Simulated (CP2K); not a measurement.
# doublet C4H12Ge+: levels of theory compared

We compute a comparison of 3 runs (AM1, PM3, PM6) of doublet C4H12Ge+. 

Program for the calculation: CP2K 2026.2.

7 further runs of the same task are left out: 4 that didn't finish, 3 set aside as unsound or not needed.

## (1) The system as given

C4H12Ge+ has 17 atoms, charge +1, and is taken as a doublet. SMILES of the parent species: `CC(C)C[GeH3]`. The shape is that of a PBE0-D4/def2-TZVP optimisation. This is one conformer, not always the lowest. That shape belongs to the parent species and isn't relaxed for this state.

Bond lengths: C1–C2 1.522 Å, C2–C3 1.523 Å, C2–C4 1.528 Å, C4–Ge5 1.962 Å, C1–H6 1.093 Å, C1–H7 1.093 Å, C1–H8 1.095 Å, C2–H9 1.098 Å, C3–H10 1.095 Å, C3–H11 1.093 Å, C3–H12 1.093 Å, C4–H13 1.094 Å, C4–H14 1.096 Å, Ge5–H15 1.540 Å, Ge5–H16 1.540 Å, Ge5–H17 1.542 Å. Some angles: C1–C2–C3 110.6°, C1–C2–C4 112.0°, C3–C2–C4 110.5°, C2–C4–Ge5 115.3°, C1–C2–H9 107.9°, C3–C2–H9 107.8°, C4–C2–H9 108.0°, C2–C1–H6 112.1°, C2–C1–H7 111.0°, C2–C1–H8 110.6°.

## (2) The energy at AM1 (run 1)

Contents of calc.inp:

```
&global
  project_name calc
  run_type ENERGY
  print_level MEDIUM
&end global

&force_eval
  method QS
  &dft
    charge 1
    multiplicity 2
    uks T
    &qs
      method AM1
      eps_default 1.0E-10
      &se
        &coulomb
          cutoff [angstrom] 50
          rc_range [angstrom] 0
        &end coulomb
        &exchange
          cutoff [angstrom] 50
          rc_range [angstrom] 0
        &end exchange
      &end se
    &end qs
    &poisson
      periodic NONE
      poisson_solver ANALYTIC
    &end poisson
    # SCF settings
    &scf
      scf_guess ATOMIC
      eps_scf 1.0E-07
      max_scf 40
      &ot ON
        minimizer CG
        preconditioner FULL_ALL
      &end ot
      &outer_scf
        eps_scf 1.0E-07
        max_scf 5
      &end outer_scf
    &end scf
    # extra output
    &print
      &moments
        periodic F
        reference COM
        max_moment 1
      &end moments
      &mo_cubes
        nlumo 3
        nhomo -1
        write_cube F
      &end mo_cubes
      &hirshfeld OFF
      &end hirshfeld
    &end print
  &end dft
  # structure
  &subsys
    &cell
      abc [angstrom] 11.9 13 13.6
      periodic NONE
    &end cell
    &coord
      C     -1.065300     0.017030     1.152400
      C      0.340480    -0.122320     0.586260
      C      1.025400    -1.359130     1.152850
      C      0.339950    -0.164700    -0.940670
      Ge    -0.357840     1.442150    -1.825170
      H     -1.552680     0.937300     0.820530
      H     -1.049160     0.026690     2.244940
      H     -1.693240    -0.822160     0.835830
      H      0.919680     0.755880     0.900570
      H      0.479460    -2.264940     0.870230
      H      2.047150    -1.455690     0.777150
      H      1.069230    -1.323890     2.244770
      H      1.359330    -0.310640    -1.311300
      H     -0.243350    -1.023440    -1.291830
      H      0.040890     1.437230    -3.312590
      H     -1.892890     1.528870    -1.742710
      H      0.232900     2.701760    -1.161270
    &end coord
    &topology
      &center_coordinates
      &end center_coordinates
    &end topology
  &end subsys
&end force_eval
```

Launch:

```
$ OMP_NUM_THREADS=1 cp2k.psmp calc.inp > calc.out
```

Log:

```text
CP2K| version string:                                       CP2K version 2026.2
[...]
 GLOBAL| Method name                                                        CP2K
[...]
 GLOBAL| Run type                                                         ENERGY
[...]
                             - Atoms:                                         17
[...]
                             - Spherical basis functions:                     32
[...]
 Number of electrons:                                                         16
[...]
     1 OT CG       0.15E+00    0.0     0.15018460       -20.6240277386 -2.06E+01
[...]
    17 OT CG       0.10E+01    0.0     0.00000009       -27.5332792723 -3.23E-11
  *** SCF run converged in    17 steps ***
  Core-core repulsion energy [eV]:                           2511.01372131590551
  Core Hamiltonian energy [eV]:                             -1106.04692463486685
  Two-electron integral energy [eV]:                        -4308.37085557601404
  Electronic energy [eV]:                                   -3260.23235242287410
  Total energy [eV]:                                         -749.21863110696859
  Atomic reference energy [eV]:                               759.36410932815068
  Heat of formation [kcal/mol]:                               233.96030433369100
[...]
 SE_DIPOLE| Moment [Debye]         -1.13427724       1.65414407      -0.10131134
 SE_DIPOLE| Derivative [a.u.]       0.00000000       0.00000000       0.00000000
 *** WARNING in qs_scf_post_se.F:140 :: Printing of MO cube files not ***
 *** implemented for Semi-Empirical method.                           ***
 ENERGY| Total FORCE_EVAL ( QS ) energy [hartree]            -27.533279272250326
[...]
```

It took 2.8 s on 1 thread of Intel Xeon at 2.70GHz, shared host; peak memory 0.19 GiB.

## (3) A single-point energy at PM3 (run 2)

Contents of molecule.xyz:

```xyz
17

C     -1.065300     0.017030     1.152400
C      0.340480    -0.122320     0.586260
C      1.025400    -1.359130     1.152850
C      0.339950    -0.164700    -0.940670
Ge    -0.357840     1.442150    -1.825170
H     -1.552680     0.937300     0.820530
H     -1.049160     0.026690     2.244940
H     -1.693240    -0.822160     0.835830
H      0.919680     0.755880     0.900570
H      0.479460    -2.264940     0.870230
H      2.047150    -1.455690     0.777150
H      1.069230    -1.323890     2.244770
H      1.359330    -0.310640    -1.311300
H     -0.243350    -1.023440    -1.291830
H      0.040890     1.437230    -3.312590
H     -1.892890     1.528870    -1.742710
H      0.232900     2.701760    -1.161270
```

Contents of gas.inp:

```
&GLOBAL
    PROJECT_NAME gas
    RUN_TYPE ENERGY
    PRINT_LEVEL MEDIUM
&END GLOBAL
&FORCE_EVAL
    METHOD QUICKSTEP
    &DFT
        CHARGE 1
        MULTIPLICITY 2
        LSD T
        &QS
            METHOD PM3
            EPS_DEFAULT 1.0E-10
            &SE
                &COULOMB
                    CUTOFF [angstrom] 50
                    RC_RANGE [angstrom] 0
                &END COULOMB
                &EXCHANGE
                    CUTOFF [angstrom] 50
                    RC_RANGE [angstrom] 0
                &END EXCHANGE
            &END SE
        &END QS
        &POISSON
            PERIODIC NONE
            POISSON_SOLVER ANALYTIC
        &END POISSON
        &SCF
            SCF_GUESS ATOMIC
            EPS_SCF 1.0E-06
            MAX_SCF 40
            &OT
                MINIMIZER CG
                PRECONDITIONER FULL_SINGLE_INVERSE
            &END OT
            &OUTER_SCF
                EPS_SCF 1.0E-06
                MAX_SCF 10
            &END OUTER_SCF
        &END SCF
        &PRINT
            &MOMENTS
                PERIODIC F
                REFERENCE COM
                MAX_MOMENT 1
            &END MOMENTS
            &MO_CUBES
                NLUMO 3
                NHOMO -1
                WRITE_CUBE F
            &END MO_CUBES
            &HIRSHFELD OFF
            &END HIRSHFELD
        &END PRINT
    &END DFT
    &SUBSYS
        &CELL
            ABC 13.9 15 15.6
            PERIODIC NONE
        &END CELL
        &TOPOLOGY
            COORD_FILE_NAME molecule.xyz
            COORD_FILE_FORMAT XYZ
            &CENTER_COORDINATES
            &END CENTER_COORDINATES
        &END TOPOLOGY
    &END SUBSYS
&END FORCE_EVAL
```

Launch:

```
$ OMP_NUM_THREADS=1 cp2k.psmp -i gas.inp > gas.out 2>&1
```

Log:

```text
CP2K| version string:                                       CP2K version 2026.2
[...]
 GLOBAL| Method name                                                        CP2K
[...]
 GLOBAL| Run type                                                         ENERGY
[...]
                             - Atoms:                                         17
[...]
                             - Spherical basis functions:                     32
[...]
 Number of electrons:                                                         16
[...]
     1 OT CG       0.80E-01    0.0     0.13086067       -20.0312004222 -2.00E+01
[...]
    30 OT CG       0.60E+00    0.0     0.00000089       -27.0348742756 -4.91E-10
  *** SCF run converged in    30 steps ***
  Core-core repulsion energy [eV]:                           2447.62860707973914
  Core Hamiltonian energy [eV]:                             -1058.75446717638329
  Two-electron integral energy [eV]:                        -4249.06096266135137
  Electronic energy [eV]:                                   -3183.28494850705920
  Total energy [eV]:                                         -735.65634142731994
  Atomic reference energy [eV]:                               746.45044892815065
  Heat of formation [kcal/mol]:                               248.91805204729712
[...]
 SE_DIPOLE| Moment [Debye]         -1.09787542       1.50495384      -0.03719701
 SE_DIPOLE| Derivative [a.u.]       0.00000000       0.00000000       0.00000000
 *** WARNING in qs_scf_post_se.F:140 :: Printing of MO cube files not ***
 *** implemented for Semi-Empirical method.                           ***
 ENERGY| Total FORCE_EVAL ( QS ) energy [hartree]            -27.034874275608416
[...]
```

Wall time 3.3 s (1 thread of Intel Xeon at 2.70GHz, shared host); peak memory 0.19 GiB.

## (4) The energy at PM6 (run 3)

Contents of calc.inp:

```
&GLOBAL
 PROJECT_NAME calc
 RUN_TYPE ENERGY
 PRINT_LEVEL MEDIUM
&END

&FORCE_EVAL
 METHOD QUICKSTEP
 &DFT
  CHARGE 1
  MULTIPLICITY 2
  UKS T
  &QS
   METHOD PM6
   EPS_DEFAULT 1.0E-10
   &SE
    &COULOMB
     CUTOFF [angstrom] 50
     RC_RANGE [angstrom] 0
    &END
    &EXCHANGE
     CUTOFF [angstrom] 50
     RC_RANGE [angstrom] 0
    &END
   &END
  &END
  &POISSON
   PERIODIC NONE
   POISSON_SOLVER ANALYTIC
  &END
  &SCF
   SCF_GUESS ATOMIC
   EPS_SCF 1.0E-06
   MAX_SCF 40
   &OT
    MINIMIZER DIIS
    PRECONDITIONER FULL_ALL
   &END
   &OUTER_SCF
    EPS_SCF 1.0E-06
    MAX_SCF 8
   &END
  &END
  &PRINT
   &MOMENTS
    PERIODIC F
    REFERENCE COM
    MAX_MOMENT 1
   &END
   &MO_CUBES
    NLUMO 1
    NHOMO -1
    WRITE_CUBE F
   &END
   &HIRSHFELD OFF
   &END
  &END
 &END
 &SUBSYS
  &CELL
   ABC 11.9 13 13.6
   PERIODIC NONE
  &END
  &COORD
   UNIT bohr
   C     -2.0131252     0.0321820     2.1777204
   C      0.6434140    -0.2311513     1.1078708
   C      1.9377252    -2.5683835     2.1785708
   C      0.6424124    -0.3112379    -1.7776087
   Ge    -0.6762196     2.7252685    -3.4490714
   H     -2.9341400     1.7712403     1.5505770
   H     -1.9826251     0.0504368     4.2423218
   H     -3.1997599    -1.5536572     1.5794898
   H      1.7379433     1.4284062     1.7018307
   H      0.9060481    -4.2801163     1.6444964
   H      3.8685528    -2.7508554     1.4686007
   H      2.0205519    -2.5017895     4.2420005
   H      2.5687614    -0.5870245    -2.4779979
   H     -0.4598649    -1.9340213    -2.4412049
   H      0.0772709     2.7159711    -6.2598879
   H     -3.5770437     2.8891456    -3.2932446
   H      0.4401172     5.1055865    -2.1944823
  &END
  &TOPOLOGY
   &CENTER_COORDINATES
   &END
  &END
 &END
&END
```

Launch:

```
$ OMP_NUM_THREADS=1 cp2k.psmp calc.inp > calc.out
```

Log:

```text
CP2K| version string:                                       CP2K version 2026.2
[...]
 GLOBAL| Method name                                                        CP2K
[...]
 GLOBAL| Run type                                                         ENERGY
[...]
                             - Atoms:                                         17
[...]
                             - Spherical basis functions:                     32
[...]
 Number of electrons:                                                         16
[...]
     1 OT DIIS     0.15E+00    0.0     0.16607101       -19.3599192196 -1.94E+01
[...]
    19 OT DIIS     0.15E+00    0.0     0.00000086       -26.5753639811 -4.07E-10
  *** SCF run converged in    19 steps ***
  Core-core repulsion energy [eV]:                           2555.82076204166651
  Core Hamiltonian energy [eV]:                             -1121.95474076972232
  Two-electron integral energy [eV]:                        -4314.03690338013894
  Electronic energy [eV]:                                   -3278.97319245979179
  Total energy [eV]:                                         -723.15243041812539
  Atomic reference energy [eV]:                               733.07774332815052
  Heat of formation [kcal/mol]:                               228.88317124257091
[...]
 SE_DIPOLE| Moment [Debye]         -0.93025946       1.27394162      -0.05260418
 SE_DIPOLE| Derivative [a.u.]       0.00000000       0.00000000       0.00000000
 *** WARNING in qs_scf_post_se.F:140 :: Printing of MO cube files not ***
 *** implemented for Semi-Empirical method.                           ***
 ENERGY| Total FORCE_EVAL ( QS ) energy [hartree]            -26.575363981126209
[...]
```

Run time: 2.9 s. Hardware: 1 thread of Intel Xeon at 2.70GHz, shared host; peak memory 0.19 GiB.

## (5) Overview of the runs

| run | level | SCF convergence threshold | cell | energy (Eh) | heat of formation (kcal/mol) | wall time |
| --- | --- | --- | --- | --- | --- | --- |
| 1 | AM1 | 1e-07 | (11.9, 13, 13.6) | -27.533279 | 234.0 | 2.8 s |
| 2 | PM3 | 1e-06 | (13.9, 15, 15.6) | -27.034874 | 248.9 | 3.3 s |
| 3 | PM6 | 1e-06 | (11.9, 13, 13.6) | -26.575364 | 228.9 | 2.9 s |

## (6) Results

| quantity | value |
| --- | --- |
| run 3: total energy | -26.57536 Eh |
| run 3: heat of formation | 228.9 kcal/mol |

What this shows: Force-field and semi-empirical energies have zeros of their own, so their totals don't compare. All runs together took 8.9 s, the longest 3.3 s.
